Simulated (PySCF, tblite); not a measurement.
# C₃H₁₅N₃OSi₃: geometry, infrared bands and NMR shifts, part 2 of 2

tblite 0.8.0 and PySCF 2.14.0. Atoms count from 0.

### Step 5. Shielding tensors: PBE0/pcSseg-1

Job settings and geometry (Å):

```
{"job": {"kind": "nmr", "xc": "PBE0", "basis": "pcSseg-1"}, "charge": 0, "multiplicity": 1}
C      3.605272     0.246584     0.094195
C      2.320635    -0.204576    -0.571512
C      2.266221    -1.710039    -0.775835
O      1.239980     0.221451     0.238025
Si    -0.316468     0.463763    -0.290158
N     -1.242276    -0.992371    -0.066962
Si    -2.971138    -1.060883     0.043049
N     -3.472388     0.595560     0.223199
Si    -2.669430     1.889984     1.069380
N     -0.984117     1.724434     0.689887
H      3.603335     1.338002     0.227409
H      3.699527    -0.218945     1.087505
H      4.482275    -0.031790    -0.508916
H      2.246155     0.284322    -1.563741
H      3.108525    -2.057824    -1.392846
H      1.332965    -2.005763    -1.280112
H      2.313180    -2.224912     0.197018
H     -0.245050     0.831683    -1.735760
H     -0.711712    -1.772707     0.309801
H     -3.678704    -1.578863    -1.170731
H     -3.323113    -1.971110     1.180222
H     -4.323899     0.858126    -0.263468
H     -2.859916     1.857163     2.555010
H     -3.282035     3.164674     0.576728
H     -0.308355     2.334566     1.141167
```

Method: GIAO PBE0/pcSseg-1 NMR shielding, non-relativistic, gas phase.

Log:

```text
coarse grid: 21704 points
cycle   1  E = -1230.4225352244  dE =  1.023e+00  |g| = 9.560e-01  |ddm| = 4.521e+00
cycle   2  E = -1230.2208366351  dE =  2.017e-01  |g| = 1.382e+00  |ddm| = 1.963e+00
cycle   3  E = -1230.6002326750  dE = -3.794e-01  |g| = 1.319e-01  |ddm| = 1.355e+00
cycle   4  E = -1230.6030280998  dE = -2.795e-03  |g| = 5.748e-02  |ddm| = 1.350e-01
cycle   5  E = -1230.6036521579  dE = -6.241e-04  |g| = 1.491e-02  |ddm| = 5.394e-02
cycle   6  E = -1230.6036959833  dE = -4.383e-05  |g| = 3.891e-03  |ddm| = 1.568e-02
cycle   7  E = -1230.6036993293  dE = -3.346e-06  |g| = 4.990e-04  |ddm| = 3.181e-03
final grid: 194168 points
cycle   8  E = -1230.6632370615  dE = -3.178e-05  |g| = 1.324e-02  |ddm| = 2.819e-02
cycle   9  E = -1230.6631975872  dE =  3.947e-05  |g| = 1.958e-02  |ddm| = 2.312e-02
cycle  10  E = -1230.6632723657  dE = -7.478e-05  |g| = 1.563e-03  |ddm| = 1.408e-02
cycle  11  E = -1230.6632728765  dE = -5.108e-07  |g| = 2.773e-04  |ddm| = 1.503e-03
cycle  12  E = -1230.6632728899  dE = -1.337e-08  |g| = 9.351e-05  |ddm| = 2.858e-04
cycle  13  E = -1230.6632728914  dE = -1.494e-09  |g| = 3.427e-05  |ddm| = 8.965e-05
cycle  14  E = -1230.6632728916  dE = -2.447e-10  |g| = 6.029e-06  |ddm| = 3.298e-05
converged SCF energy = -1230.6632728916

GIAO shielding tensors (ppm)
atom      isotropic    diamagn.    paramagn.     s11        s22        s33       span
  0 C      157.542     246.766     -89.224    138.602    149.593    184.432     45.829
  1 C      116.983     238.972    -121.989     88.138    105.160    157.651     69.513
  2 C      156.766     250.319     -93.553    138.492    148.786    183.019     44.527
  3 O      236.048     405.764    -169.716    198.644    249.834    259.664     61.020
  4 Si     380.442     885.452    -505.011    367.005    372.594    401.725     34.720
  5 N      216.039     332.539    -116.500    172.758    224.275    251.085     78.327
  6 Si     387.277     880.314    -493.037    359.862    363.032    438.938     79.076
  7 N      240.111     325.732     -85.621    201.802    238.802    279.730     77.928
  8 Si     384.945     879.531    -494.585    360.824    365.151    428.861     68.037
  9 N      221.225     330.873    -109.647    183.628    218.321    261.726     78.097
 10 H       29.823      29.642       0.181     25.656     28.159     35.654      9.998
 11 H       30.023      29.693       0.330     27.121     28.412     34.535      7.414
 12 H       30.361      27.505       2.856     26.153     27.845     37.087     10.934
 13 H       27.277      31.841      -4.564     24.104     27.086     30.641      6.536
 14 H       30.250      29.354       0.896     25.832     27.854     37.065     11.234
 15 H       29.873      32.863      -2.990     25.161     30.183     34.275      9.115
 16 H       30.152      31.788      -1.636     27.605     28.662     34.189      6.584
 17 H       26.080      33.359      -7.279     22.929     24.655     30.654      7.725
 18 H       30.594      37.281      -6.687     22.501     28.972     40.308     17.807
 19 H       26.069      28.376      -2.307     22.492     23.913     31.802      9.310
 20 H       25.981      28.321      -2.340     22.415     23.893     31.635      9.220
 21 H       30.842      28.283       2.559     23.225     26.559     42.742     19.517
 22 H       25.844      27.924      -2.079     22.436     23.669     31.428      8.993
 23 H       26.067      27.274      -1.207     22.561     23.742     31.900      9.339
 24 H       30.995      34.849      -3.854     22.757     28.400     41.830     19.073
```

Wall time 2.4 min (1 thread of Arm Neoverse N1, shared host); peak memory 1.3 GiB.

The references, computed at this level on geometries of the same kind, shield at (ppm): 1H TMS 31.27, 13C TMS 184.4, 29Si TMS 352.0, 15N NH3 265.7, 17O H2O 334.6. Their shielding less the atom's gives the shift. The references are single molecules in the gas phase, so shifts against H2O, NH3, PH3, H3PO4 or CFCl3 are not on the usual liquid scales and can be off by tens of ppm. Atoms listed in one row are averaged.

| atoms | environment | σ (ppm) | δ (ppm) | δ scaled to CDCl3 |
| --- | --- | --- | --- | --- |
| C1 | sp3 CH bonded to O | 117.0 | 67.4 | 65.0 |
| C0, C2 | methyl carbon | 157.2 | 27.3 | 26.0 |
| H20, H22 | hydrogen on a silicon bonded to 2 N, in a 6-membered ring | 25.91 | 5.35 | – |
| H19, H23 | hydrogen on a silicon bonded to 2 N, in a 6-membered ring | 26.07 | 5.20 | – |
| H17 | hydrogen on a silicon bonded to 2 N, O, in a 6-membered ring | 26.08 | 5.19 | – |
| H13 | hydrogen on an sp3 CH bonded to O | 27.28 | 3.99 | 4.00 |
| H10, H11, H12, H14, H15, H16 | hydrogen on a methyl carbon | 30.08 | 1.19 | 1.34 |
| H18, H24 | hydrogen on a nitrogen bonded to 2 Si, in a 6-membered ring | 30.79 | 0.47 | – |
| H21 | hydrogen on a nitrogen bonded to 2 Si, in a 6-membered ring | 30.84 | 0.42 | – |
| O3 | oxygen bonded to C, Si | 236.0 | 98.5 | – |
| Si4 | silicon bonded to 2 N, O, H, in a 6-membered ring | 380.4 | -28.4 | – |
| Si6, Si8 | silicon bonded to 2 N, 2 H, in a 6-membered ring | 386.1 | -34.1 | – |
| N5, N9 | nitrogen bonded to 2 Si, H, in a 6-membered ring | 218.6 | 47.0 | – |
| N7 | nitrogen bonded to 2 Si, H, in a 6-membered ring | 240.1 | 25.6 | – |

The scaled column applies a straight-line fit of computed shieldings to shifts measured in CDCl3 (root-mean-square error 0.21 ppm for H, 2.0 ppm for C).

The run also stored atomic charges by several schemes (e):

| atoms | Mulliken | IAO | Hirshfeld | ESP fit |
| --- | --- | --- | --- | --- |
| C0, C2 | -0.25 | -0.42 | -0.12 | -0.53 |
| C1 | -0.04 | 0.11 | 0.05 | 0.59 |
| O3 | -0.65 | -0.65 | -0.22 | -0.53 |
| Si4 | 1.15 | 1.31 | 0.45 | 0.81 |
| N5, N9 | -0.85 | -0.96 | -0.34 | -0.77 |
| Si6, Si8 | 0.89 | 1.01 | 0.40 | 0.71 |
| N7 | -0.87 | -0.94 | -0.33 | -0.75 |

Mayer bond orders: C0–C1 1.04, C1–C2 1.03, C1–O3 0.86, O3–Si4 0.95, Si4–N5 0.92, N5–Si6 0.97, Si6–N7 0.94, N7–Si8 0.94, Si8–N9 0.96, N9–Si4 0.96.

Ring of atoms Si4, N5, Si6, N7, Si8, N9: NICS(0) -2.8, NICS(1) -1.3, NICS(1)zz 4.2 ppm (means of both faces).

### Step 6. NMR shieldings: wB97X-D/pcSseg-1

The job, as its differences from that of step 5:

```diff
@@ -1,2 +1,2 @@
-{"job": {"kind": "nmr", "xc": "PBE0", "basis": "pcSseg-1"}, "charge": 0, "multiplicity": 1}
+{"job": {"kind": "nmr", "xc": "wB97X-D", "basis": "pcSseg-1", "pop": false}, "charge": 0, "multiplicity": 1}
 C      3.605272     0.246584     0.094195
```

Level: GIAO wB97X-D/pcSseg-1 NMR shielding, non-relativistic, gas phase.

Log:

```text
coarse grid: 21704 points
cycle   1  E = -1231.0711114647  dE =  1.225e+00  |g| = 9.326e-01  |ddm| = 4.449e+00
cycle   2  E = -1231.0568680758  dE =  1.424e-02  |g| = 1.024e+00  |ddm| = 1.351e+00
cycle   3  E = -1231.2455330316  dE = -1.887e-01  |g| = 9.124e-02  |ddm| = 7.442e-01
cycle   4  E = -1231.2467889130  dE = -1.256e-03  |g| = 5.386e-02  |ddm| = 9.687e-02
cycle   5  E = -1231.2473473851  dE = -5.585e-04  |g| = 9.139e-03  |ddm| = 4.813e-02
cycle   6  E = -1231.2473659253  dE = -1.854e-05  |g| = 2.271e-03  |ddm| = 1.083e-02
cycle   7  E = -1231.2473673927  dE = -1.467e-06  |g| = 5.613e-04  |ddm| = 3.895e-03
final grid: 194168 points
cycle   8  E = -1231.3190245187  dE = -2.122e-04  |g| = 1.102e-02  |ddm| = 4.231e-02
cycle   9  E = -1231.3190253538  dE = -8.351e-07  |g| = 1.139e-02  |ddm| = 1.585e-02
cycle  10  E = -1231.3190501991  dE = -2.485e-05  |g| = 7.436e-04  |ddm| = 7.139e-03
cycle  11  E = -1231.3190503151  dE = -1.160e-07  |g| = 4.687e-04  |ddm| = 1.209e-03
cycle  12  E = -1231.3190503593  dE = -4.421e-08  |g| = 1.363e-04  |ddm| = 5.484e-04
cycle  13  E = -1231.3190503630  dE = -3.762e-09  |g| = 3.062e-05  |ddm| = 1.395e-04
cycle  14  E = -1231.3190503634  dE = -3.765e-10  |g| = 1.178e-05  |ddm| = 7.261e-05
converged SCF energy = -1231.3190503634

GIAO shielding tensors (ppm)
atom      isotropic    diamagn.    paramagn.     s11        s22        s33       span
  0 C      157.407     246.381     -88.974    138.391    149.909    183.922     45.530
  1 C      117.825     238.951    -121.126     89.095    105.708    158.672     69.578
  2 C      156.665     250.197     -93.533    138.271    149.155    182.568     44.297
  3 O      242.305     406.600    -164.295    205.427    254.887    266.599     61.172
  4 Si     380.576     885.582    -505.006    367.921    372.396    401.410     33.489
  5 N      218.574     333.059    -114.485    176.090    226.663    252.968     76.877
  6 Si     387.868     880.237    -492.369    360.367    363.409    439.828     79.461
  7 N      242.032     325.999     -83.967    204.449    242.063    279.583     75.134
  8 Si     385.896     879.417    -493.521    361.536    366.002    430.150     68.615
  9 N      223.583     331.284    -107.701    186.005    221.692    263.053     77.048
 10 H       29.922      29.699       0.223     25.740     28.293     35.733      9.993
 11 H       30.101      29.750       0.351     27.158     28.508     34.636      7.478
 12 H       30.484      27.413       3.071     26.289     27.961     37.201     10.912
 13 H       27.488      32.073      -4.585     24.303     27.288     30.874      6.571
 14 H       30.376      29.329       1.047     25.974     27.974     37.180     11.206
 15 H       29.991      33.129      -3.138     25.278     30.329     34.366      9.087
 16 H       30.232      31.948      -1.716     27.703     28.695     34.296      6.593
 17 H       26.316      33.680      -7.363     23.144     24.900     30.906      7.762
 18 H       30.760      37.484      -6.725     22.658     29.150     40.471     17.813
 19 H       26.327      28.592      -2.265     22.759     24.183     32.039      9.279
 20 H       26.237      28.534      -2.297     22.687     24.142     31.881      9.195
 21 H       31.009      28.056       2.953     23.373     26.733     42.920     19.547
 22 H       26.116      28.127      -2.011     22.721     23.932     31.695      8.974
 23 H       26.334      27.454      -1.120     22.838     24.018     32.146      9.308
 24 H       31.126      34.911      -3.785     22.877     28.592     41.909     19.033
```

Run time: 3.1 min. Hardware: 1 thread of Arm Neoverse N1, shared host; peak memory 1.5 GiB.

In short: δ C1 66.7, C0 27.5, O3 90.9, Si4 -27.6, H20 5.20, H17 5.06 ppm (means over like atoms).

### Step 7. Run by run: NMR shifts

Shifts (ppm) of some atoms, chosen among heavy atoms and hydrogens apart, means over like atoms, with basis size and wall time:

| run | C1 | H20 | H19 | O3 | Si4 | N5 | N7 | functions | time |
| --- | --- | --- | --- | --- | --- | --- | --- | --- | --- |
| PBE0/pcSseg-1 | 67.4 | 5.35 | 5.20 | 98.5 | -28.4 | 47.0 | 25.6 | 266 | 2.4 min |
| wB97X-D/pcSseg-1 | 66.7 | 5.20 | 5.05 | 90.9 | -27.6 | 42.9 | 22.0 | 266 | 3.1 min |

### Step 8. Summary of results

What follows sums up all 2 parts.

```
                                                                quantity                                         value
                               strongest single infrared mode (GFN2-xTB)                         2164 cm⁻¹, 832 km/mol
                                            zero-point energy (GFN2-xTB)                                116.7 kcal/mol
                                                             point group                                            C1
                                    rotational constants (main isotopes)                          1.65, 0.47, 0.38 GHz
 13C shifts against TMS (PBE0/pcSseg-1, means over atoms taken as alike)                                67.4, 27.3 ppm
  1H shifts against TMS (PBE0/pcSseg-1, means over atoms taken as alike)  5.35, 5.20, 5.19, 3.99, 1.19, 0.47, 0.42 ppm
                                  17O shifts against H2O (PBE0/pcSseg-1)                                      98.5 ppm
29Si shifts against TMS (PBE0/pcSseg-1, means over atoms taken as alike)                              -28.4, -34.1 ppm
 15N shifts against NH3 (PBE0/pcSseg-1, means over atoms taken as alike)                                47.0, 25.6 ppm
                                                range of the shift of O3                              90.9 to 98.5 ppm
```

What this shows: Over 288 steps the energy fell by 1.401 eV; of the close pairs, O3–Si4 changed most, 1.715 to 1.618 Å (GFN2-xTB). No mode is imaginary among the 69: a minimum at this level. The strongest single mode, at 2164 cm⁻¹, is carried by H20, H19, H22. GFN2-xTB is a fitted tight-binding method: band positions and strengths are rough. Its intensities can rank the bands wrongly. Over 12 steps the energy fell by 0.413 eV; of the close pairs, Si8–H22 changed most, 1.430 to 1.498 Å (PBE0/def2-SVP). No frequency check was run at this level, so the end point may be a saddle. Across the 2 runs the shift of O3 moves most, between 90.9 (wB97X-D/pcSseg-1) and 98.5 ppm (PBE0/pcSseg-1).
